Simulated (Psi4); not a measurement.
**CHBClN (SMILES N#CBCl) at MN15/aug-cc-pVTZ (density fitting, sweep point 2)**

Aim: the vertical ionisation energy of CHBClN at MN15/aug-cc-pVTZ (density fitting, sweep point 2), from 2 runs. 

The results are computed with Psi4 1.11.

2 further runs of the same task are left out: 1 that didn't finish, 1 set aside as unsound or not needed.

## Step 1: The system as given

CHBClN: 5 atoms, total charge 0, spin state singlet. SMILES: `N#CBCl`. Geometry: relaxed at PBE0-D4/def2-TZVP.

Bond lengths: N1–C2 1.152 Å, C2–B3 1.528 Å, B3–Cl4 1.723 Å, B3–H5 1.187 Å. Angles: N1–C2–B3 178.6°, C2–B3–Cl4 119.2°, C2–B3–H5 120.7°, Cl4–B3–H5 120.1°.

## Step 2: The energy at MN15/aug-cc-pVTZ (density fitting, sweep point 2)

Input file chbcln.inp:

```
memory 1600 mb

molecule {
  0 1
  N      1.053200    -1.411100     1.218200
  C      0.513400    -0.630900     0.564200
  B     -0.176600     0.429700    -0.293300
  Cl    -1.594500     0.005200    -1.176200
  H      0.254400     1.533500    -0.354200
  symmetry c1
}

set basis aug-cc-pVTZ
set puream true
set scf_type df
set dft_radial_points 99
set dft_spherical_points 590

e, wfn = energy('mn15', return_wfn=True)
```

The run is started by

```console
$ psi4 chbcln.inp chbcln.out -n 1
```

chbcln.out:

```text
[...]
  Running in c1 symmetry.
[...]
  Nuclear repulsion =  106.510896882930652
[...]
  Multiplicity = 1
[...]
  Nalpha       = 18
  Nbeta        = 18
[...]
    Number of basis functions: 211
[...]
   @DF-RKS iter   1:  -578.20369194139278   -6.33470e-01   2.59150e-03 DIIS/ADIIS
[...]
   @DF-RKS iter   8:  -578.34587029468105   -3.52397e-07   9.06479e-07 DIIS
[...]
    Orbital Energies [Eh]
    ---------------------
    Doubly Occupied:
       1A   -100.471575     2A    -14.140280     3A    -10.090993
       4A     -9.226306     5A     -7.251567     6A     -7.246953
       7A     -7.241846     8A     -6.808824     9A     -0.972983
      10A     -0.915019    11A     -0.659846    12A     -0.525954
      13A     -0.491648    14A     -0.444351    15A     -0.440287
      16A     -0.407549    17A     -0.404134    18A     -0.386217
[...]
  @DF-RKS Final Energy:  -578.34587029468105
   => Energetics <=
    Nuclear Repulsion Energy =            106.5108968829306519
    One-Electron Energy =               -1005.1111600471247129
    Two-Electron Energy =                 345.7999694085862643
    DFT Exchange-Correlation Energy =     -25.5455765390733376
    Empirical Dispersion Energy =           0.0000000000000000
    VV10 Nonlocal Energy =                  0.0000000000000000
    Total Energy =                       -578.3458702946810490
[...]
 Multipole Moments:
 ------------------------------------------------------------------------------------
     Multipole            Electronic (a.u.)      Nuclear  (a.u.)        Total (a.u.)
 ------------------------------------------------------------------------------------
 L = 1.  Multiply by 2.5417464519 to convert [e a0] to [Debye]
 Dipole X            :         -1.7889931            1.3957032           -0.3932899
 Dipole Y            :         -0.0132036            0.7599187            0.7467150
 Dipole Z            :         -1.2900906            0.7534152           -0.5366755
 Magnitude           :                                                    1.0001404
[...]
```

It took 1.9 min on 1 thread of Intel Xeon Platinum 8175M at 2.50GHz (Skylake/Cascade Lake), shared host; peak memory 1.2 GiB.

## Step 3: The doublet cation, same level

Input file chbcln.dat:

```
memory 1.6 GB

molecule {
  1 2
  N      1.053200    -1.411100     1.218200
  C      0.513400    -0.630900     0.564200
  B     -0.176600     0.429700    -0.293300
  Cl    -1.594500     0.005200    -1.176200
  H      0.254400     1.533500    -0.354200
  symmetry c1
}

set basis aug-cc-pVTZ
set reference uks
set puream true
set scf_type df
set dft_radial_points 99
set dft_spherical_points 590
set maxiter 150

e, wfn = energy('mn15', return_wfn=True)
print_variables()
```

The run is started by

```console
$ psi4 chbcln.dat chbcln.out -n 1
```

chbcln.out:

```text
[...]
  Running in c1 symmetry.
[...]
  Nuclear repulsion =  106.510896882930652
[...]
  Multiplicity = 2
[...]
  Nalpha       = 18
  Nbeta        = 17
[...]
    Number of basis functions: 211
[...]
   @DF-UKS iter   1:  -577.69144790811629   -1.21226e-01   2.81343e-03 ADIIS/DIIS
[...]
   @DF-UKS iter  16:  -577.89207333022910   -1.46547e-07   3.26558e-07 DIIS
[...]
   @S^2 Observed:                7.538589594E-01
[...]
    Orbital Energies [Eh]
    ---------------------
    Alpha Occupied:
       1A   -100.820193     2A    -14.365972     3A    -10.315017
       4A     -9.569351     5A     -7.599271     6A     -7.588728
       7A     -7.582306     8A     -7.076397     9A     -1.233935
      10A     -1.186651    11A     -0.913096    12A     -0.809170
      13A     -0.775573    14A     -0.732398    15A     -0.699827
      16A     -0.642412    17A     -0.628845    18A     -0.620279
    Alpha Virtual:
      19A     -0.336897    20A     -0.205491    21A     -0.140767
      22A     -0.124096    23A     -0.120800    24A     -0.087279
      25A     -0.080053    26A     -0.078483    27A     -0.065463
[...]
  @DF-UKS Final Energy:  -577.89207333022910
   => Energetics <=
    Nuclear Repulsion Energy =            106.5108968829306519
    One-Electron Energy =                -995.1507488576769447
    Two-Electron Energy =                 336.0793528196479087
    DFT Exchange-Correlation Energy =     -25.3315741751305943
    Empirical Dispersion Energy =           0.0000000000000000
    VV10 Nonlocal Energy =                  0.0000000000000000
    Total Energy =                       -577.8920733302289818
[...]
 Multipole Moments:
 ------------------------------------------------------------------------------------
     Multipole            Electronic (a.u.)      Nuclear  (a.u.)        Total (a.u.)
 ------------------------------------------------------------------------------------
 L = 1.  Multiply by 2.5417464519 to convert [e a0] to [Debye]
 Dipole X            :         -2.0874863            1.3957032           -0.6917831
 Dipole Y            :          0.5057148            0.7599187            1.2656334
 Dipole Z            :         -1.6813617            0.7534152           -0.9279466
 Magnitude           :                                                    1.7150734
[...]
```

It took 4.6 min on 1 thread of Intel Xeon Platinum 8175M at 2.50GHz (Skylake/Cascade Lake), shared host; peak memory 1.2 GiB.

## Step 4: Results

Level: MN15/aug-cc-pVTZ (density fitting, sweep point 2).

| quantity | value |
| --- | --- |
| singlet CHBClN: total energy | -578.34587 Eh |
| singlet CHBClN: dipole moment | 2.54 D |
| singlet CHBClN: HOMO energy | -10.51 eV |
| singlet CHBClN: LUMO energy | -2.72 eV |
| singlet CHBClN: HOMO–LUMO gap | 7.79 eV |
| doublet cation: total energy | -577.89207 Eh |
| doublet cation: HOMO energy (highest over α and β) | -16.73 eV |
| doublet cation: LUMO energy (lowest over α and β) | -14.14 eV |
| doublet cation: ⟨S²⟩ | 0.754 |
| vertical ionisation energy (to the doublet cation) | 12.348 eV |

**Reading.** The vertical ionisation energy comes to 12.35 eV (285 kcal/mol). The negative HOMO energy of the first species, 10.51 eV, lies 1.84 eV below that difference.
